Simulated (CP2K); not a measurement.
# PM3 run of CH6FInSi (SMILES F[CH]([SiH3])[InH2])

What is the energy change on altering one bond length of CH6FInSi at PM3? 

The calculation is run with CP2K 2026.2.

4 further runs of the same task are left out: 2 that didn't finish, 2 set aside as unsound or not needed.

**1. The molecule**

CH6FInSi has 10 atoms, charge 0, and is taken as a singlet. As SMILES, `F[CH]([SiH3])[InH2]`. The shape comes from GFN2-xTB, which is rough for such elements, and wasn't checked as a minimum.

Bond lengths: F1–C2 1.424 Å, C2–Si3 1.906 Å, C2–In4 2.240 Å, C2–H5 1.095 Å, Si3–H6 1.467 Å, Si3–H7 1.473 Å, Si3–H8 1.470 Å, In4–H9 1.753 Å, In4–H10 1.741 Å. Some angles: F1–C2–Si3 110.0°, F1–C2–In4 96.6°, Si3–C2–In4 116.5°, F1–C2–H5 104.9°, Si3–C2–H5 113.9°, In4–C2–H5 112.8°, C2–Si3–H6 109.8°, C2–Si3–H7 104.8°, C2–Si3–H8 108.4°, C2–In4–H9 122.4°.

**2. Energy and forces at PM3**

The input, molecule.pdb:

```
HETATM    1 F    MOL A   1      -1.686   0.729  -0.059  1.00  0.00           F
HETATM    2 C    MOL A   1      -0.263   0.728  -0.021  1.00  0.00           C
HETATM    3 Si   MOL A   1       0.345  -0.075   1.597  1.00  0.00          SI
HETATM    4 In   MOL A   1       0.043  -0.453  -1.900  1.00  0.00          IN
HETATM    5 H    MOL A   1       0.023   1.779  -0.130  1.00  0.00           H
HETATM    6 H    MOL A   1      -0.245   0.618   2.747  1.00  0.00           H
HETATM    7 H    MOL A   1       1.809   0.085   1.569  1.00  0.00           H
HETATM    8 H    MOL A   1      -0.048  -1.491   1.587  1.00  0.00           H
HETATM    9 H    MOL A   1      -0.055   0.273  -3.493  1.00  0.00           H
HETATM   10 H    MOL A   1       0.076  -2.194  -1.897  1.00  0.00           H
END
```

The input, molecule.inp:

```
&FORCE_EVAL
    METHOD Quickstep
    &DFT
        CHARGE 0
        MULTIPLICITY 1
        &QS
            METHOD PM3
            EPS_DEFAULT 1.0E-10
            &SE
                &COULOMB
                    CUTOFF [angstrom] 50
                    RC_RANGE [angstrom] 0
                &END COULOMB
                &EXCHANGE
                    CUTOFF [angstrom] 50
                    RC_RANGE [angstrom] 0
                &END EXCHANGE
            &END SE
        &END QS
        &POISSON
            PERIODIC NONE
            POISSON_SOLVER ANALYTIC
        &END POISSON
        &SCF
            SCF_GUESS ATOMIC
            EPS_SCF 1.0E-06
            MAX_SCF 150
            ADDED_MOS 2
            &DIAGONALIZATION
                ALGORITHM STANDARD
            &END DIAGONALIZATION
            &MIXING
                METHOD DIRECT_P_MIXING
                ALPHA 0.4
            &END MIXING
        &END SCF
        &PRINT
            &MOMENTS
                PERIODIC F
                REFERENCE COM
                MAX_MOMENT 1
            &END MOMENTS
            &MO ON
                ENERGIES T
                OCCUPATION_NUMBERS T
                NDIGITS 6
                &EACH
                    QS_SCF 0
                &END EACH
                ADD_LAST NUMERIC
            &END MO
            &HIRSHFELD OFF
            &END HIRSHFELD
        &END PRINT
    &END DFT
    &SUBSYS
        &CELL
            ABC [angstrom] 19.5 20 22.2
            PERIODIC NONE
        &END CELL
        &TOPOLOGY
            COORD_FILE_NAME molecule.pdb
            COORD_FILE_FORMAT PDB
            CONN_FILE_FORMAT OFF
            &CENTER_COORDINATES
            &END CENTER_COORDINATES
        &END TOPOLOGY
    &END SUBSYS
    &PRINT
        &FORCES ON
        &END FORCES
    &END PRINT
&END FORCE_EVAL

&GLOBAL
    PROJECT molecule
    RUN_TYPE ENERGY_FORCE
    PRINT_LEVEL MEDIUM
&END GLOBAL
```

Launch:

```console
$ OMP_NUM_THREADS=1 cp2k.psmp molecule.inp > molecule.out
```

What it wrote:

```text
CP2K| version string:                                       CP2K version 2026.2
[...]
 GLOBAL| Method name                                                        CP2K
[...]
 GLOBAL| Run type                                                   ENERGY_FORCE
[...]
                             - Atoms:                                         10
[...]
                             - Spherical basis functions:                     22
[...]
 Number of electrons:                                                         24
[...]
     1 P_Mix/Diag. 0.40E+00    0.0     0.81896056       -24.1297648121 -2.41E+01
[...]
    17 DIIS/Diag.  0.13E-06    0.0     0.00000035       -28.5031627687 -6.47E-12
  *** SCF run converged in    17 steps ***
  Core-core repulsion energy [eV]:                           1175.38972053672819
  Core Hamiltonian energy [eV]:                             -1231.86959833055926
  Two-electron integral energy [eV]:                        -1438.26125086407956
  Electronic energy [eV]:                                   -1951.00022376259926
  Total energy [eV]:                                         -775.61050322587073
  Atomic reference energy [eV]:                               775.95140306367591
  Heat of formation [kcal/mol]:                                 7.86133763844510
[...]
 SE_DIPOLE| Moment [Debye]         -1.18866142      -0.32215118      -0.75252022
 SE_DIPOLE| Derivative [a.u.]       0.00000000       0.00000000       0.00000000
 ENERGY| Total FORCE_EVAL ( QS ) energy [hartree]            -28.503162768732313
 FORCES| Atomic forces [hartree/bohr]
 FORCES|   Atom     x               y               z               |f|
 FORCES|      1  3.83108067E-02  6.84934743E-03  5.59977613E-03   3.93190662E-02
 FORCES|      2 -5.27298551E-02 -8.75197643E-03 -3.24306066E-03   5.35495299E-02
 FORCES|      3  8.62823732E-04  4.51770512E-03 -2.25468026E-02   2.30111372E-02
 FORCES|      4  4.89516212E-03 -7.04219301E-03 -8.76560957E-03   1.22634011E-02
 FORCES|      5  2.44844005E-03  3.83508836E-04 -6.01060421E-04   2.55013947E-03
 FORCES|      6 -1.63251216E-03  2.68086832E-03  5.54761075E-03   6.37402039E-03
 FORCES|      7  5.83798514E-03 -1.10628181E-03  3.41933729E-03   6.85549396E-03
 FORCES|      8 -3.81440154E-04 -6.57453557E-03  2.93218156E-03   7.20886283E-03
 FORCES|      9  1.73915405E-03 -2.72979974E-03  1.45117558E-02   1.48683395E-02
 FORCES|     10  6.49435579E-04  1.17733569E-02  3.14587176E-03   1.22036965E-02
 FORCES| Sum    -1.59074143E-15  1.14491749E-16  2.91433544E-16
 FORCES| Total atomic force                                       1.62126499E-15
[...]
```

Run time: 0.95 s. Hardware: 1 thread of Intel Xeon Platinum 8488C (Sapphire Rapids), shared host; peak memory 0.19 GiB.

**3. The distorted shape at the same level**

The input, molecule.pdb:

```
HETATM    1 F    MOL A   1      -1.332   0.313  -0.749  1.00  0.00           F
HETATM    2 C    MOL A   1       0.091   0.312  -0.711  1.00  0.00           C
HETATM    3 Si   MOL A   1       0.698  -0.490   0.907  1.00  0.00          SI
HETATM    4 In   MOL A   1       0.397  -0.868  -2.590  1.00  0.00          IN
HETATM    5 H    MOL A   1       0.377   1.363  -0.820  1.00  0.00           H
HETATM    6 H    MOL A   1      -0.245   0.618   2.747  1.00  0.00           H
HETATM    7 H    MOL A   1       2.162  -0.330   0.879  1.00  0.00           H
HETATM    8 H    MOL A   1       0.306  -1.907   0.898  1.00  0.00           H
HETATM    9 H    MOL A   1       0.299  -0.143  -4.182  1.00  0.00           H
HETATM   10 H    MOL A   1       0.430  -2.610  -2.587  1.00  0.00           H
END
```

The input, job.inp:

```
&GLOBAL
    PROJECT job
    RUN_TYPE ENERGY_FORCE
    PRINT_LEVEL MEDIUM
&END
&FORCE_EVAL
    METHOD QS
    &DFT
        &QS
            METHOD PM3
            EPS_DEFAULT 1.0E-10
            &SE
                &COULOMB
                    CUTOFF [angstrom] 50
                    RC_RANGE [angstrom] 0
                &END
                &EXCHANGE
                    CUTOFF [angstrom] 50
                    RC_RANGE [angstrom] 0
                &END
            &END
        &END
        &POISSON
            PERIODIC NONE
            POISSON_SOLVER ANALYTIC
        &END
        &SCF
            SCF_GUESS ATOMIC
            EPS_SCF 1.0E-06
            MAX_SCF 150
            ADDED_MOS 2
            &DIAGONALIZATION
                ALGORITHM STANDARD
            &END
            &MIXING
                METHOD DIRECT_P_MIXING
                ALPHA 0.4
            &END
        &END
        &PRINT
            &MOMENTS
                PERIODIC F
                REFERENCE COM
                MAX_MOMENT 1
            &END
            &MO ON
                ENERGIES T
                OCCUPATION_NUMBERS T
                NDIGITS 6
                &EACH
                    QS_SCF 0
                &END
                ADD_LAST NUMERIC
            &END
            &HIRSHFELD OFF
            &END
        &END
    &END
    &SUBSYS
        &CELL
            ABC 19.5 20 22.9
            PERIODIC NONE
        &END
        &TOPOLOGY
            COORD_FILE_NAME molecule.pdb
            COORD_FILE_FORMAT PDB
            CONN_FILE_FORMAT OFF
            &CENTER_COORDINATES
            &END
        &END
    &END
    &PRINT
        &FORCES ON
        &END
    &END
&END
```

Launch:

```console
$ OMP_NUM_THREADS=1 cp2k.psmp job.inp > job.out
```

What it wrote:

```text
CP2K| version string:                                       CP2K version 2026.2
[...]
 GLOBAL| Method name                                                        CP2K
[...]
 GLOBAL| Run type                                                   ENERGY_FORCE
[...]
                             - Atoms:                                         10
[...]
                             - Spherical basis functions:                     22
[...]
 Number of electrons:                                                         24
[...]
     1 P_Mix/Diag. 0.40E+00    0.0     0.80952167       -24.1790415050 -2.42E+01
[...]
    17 DIIS/Diag.  0.16E-06    0.0     0.00000040       -28.4054960930 -8.14E-12
  *** SCF run converged in    17 steps ***
  Core-core repulsion energy [eV]:                           1157.18742756945812
  Core Hamiltonian energy [eV]:                             -1229.57771356496460
  Two-electron integral energy [eV]:                        -1401.12514365561901
  Electronic energy [eV]:                                   -1930.14028539277410
  Total energy [eV]:                                         -772.95285782331587
  Atomic reference energy [eV]:                               775.95140306367591
  Heat of formation [kcal/mol]:                                69.14810142002524
[...]
 SE_DIPOLE| Moment [Debye]         -1.23804389      -0.24123124      -0.45539143
 SE_DIPOLE| Derivative [a.u.]       0.00000000       0.00000000       0.00000000
 ENERGY| Total FORCE_EVAL ( QS ) energy [hartree]            -28.405496093029122
 FORCES| Atomic forces [hartree/bohr]
 FORCES|   Atom     x               y               z               |f|
 FORCES|      1  3.81874082E-02  6.77547396E-03  5.09269302E-03   3.91167575E-02
 FORCES|      2 -5.33928709E-02 -7.68285204E-03  1.39285658E-03   5.39607721E-02
 FORCES|      3 -2.53513092E-02  3.54475546E-02  2.80600196E-02   5.18322555E-02
 FORCES|      4  5.01851619E-03 -7.84855202E-03 -8.37961476E-03   1.25300925E-02
 FORCES|      5  2.41476175E-03  5.58842227E-04 -8.20497566E-04   2.61086101E-03
 FORCES|      6  2.77807582E-02 -3.22279891E-02 -5.35517367E-02   6.83973853E-02
 FORCES|      7  4.63868625E-03  2.41660874E-04  5.43294926E-03   7.14791912E-03
 FORCES|      8 -1.66961998E-03 -4.76749710E-03  5.27367417E-03   7.30262273E-03
 FORCES|      9  1.70466438E-03 -2.47534813E-03  1.43317773E-02   1.46435334E-02
 FORCES|     10  6.69005117E-04  1.19787067E-02  3.16787909E-03   1.24085632E-02
 FORCES| Sum    -1.69655956E-15  2.11636264E-16 -7.56339436E-16
 FORCES| Total atomic force                                       1.86953299E-15
[...]
```

Wall time 0.99 s (1 thread of Intel Xeon Platinum 8488C (Sapphire Rapids), shared host); peak memory 0.18 GiB.

**4. Outcome**

At PM3:

| quantity | value |
| --- | --- |
| first shape: total energy | -28.50316 Eh |
| first shape: dipole moment | 1.44 D |
| first shape: HOMO energy | -10.26 eV |
| first shape: LUMO energy | -3.04 eV |
| first shape: HOMO–LUMO gap | 7.23 eV |
| first shape: heat of formation at this unrelaxed shape | 7.9 kcal/mol |
| first shape: largest force on an atom | 2.754 eV/Å |
| distorted shape: total energy | -28.40550 Eh |
| distorted shape: dipole moment | 1.34 D |
| distorted shape: HOMO energy | -9.62 eV |
| distorted shape: LUMO energy | -3.09 eV |
| distorted shape: HOMO–LUMO gap | 6.53 eV |
| distorted shape: heat of formation at this unrelaxed shape | 69.1 kcal/mol |
| distorted shape: largest force on an atom | 3.517 eV/Å |
| energy change with the Si3–H6 bond stretched from 1.467 to 2.346 Å | 2.658 eV |

**Reading.** With the Si3–H6 bond stretched from 1.467 to 2.346 Å the energy rises by 2.66 eV (61 kcal/mol). The first shape isn't relaxed at this level, so the change isn't measured from a minimum. The largest force (first shape) is 2.75 eV/Å: the shape isn't a stationary point for this species at this level.
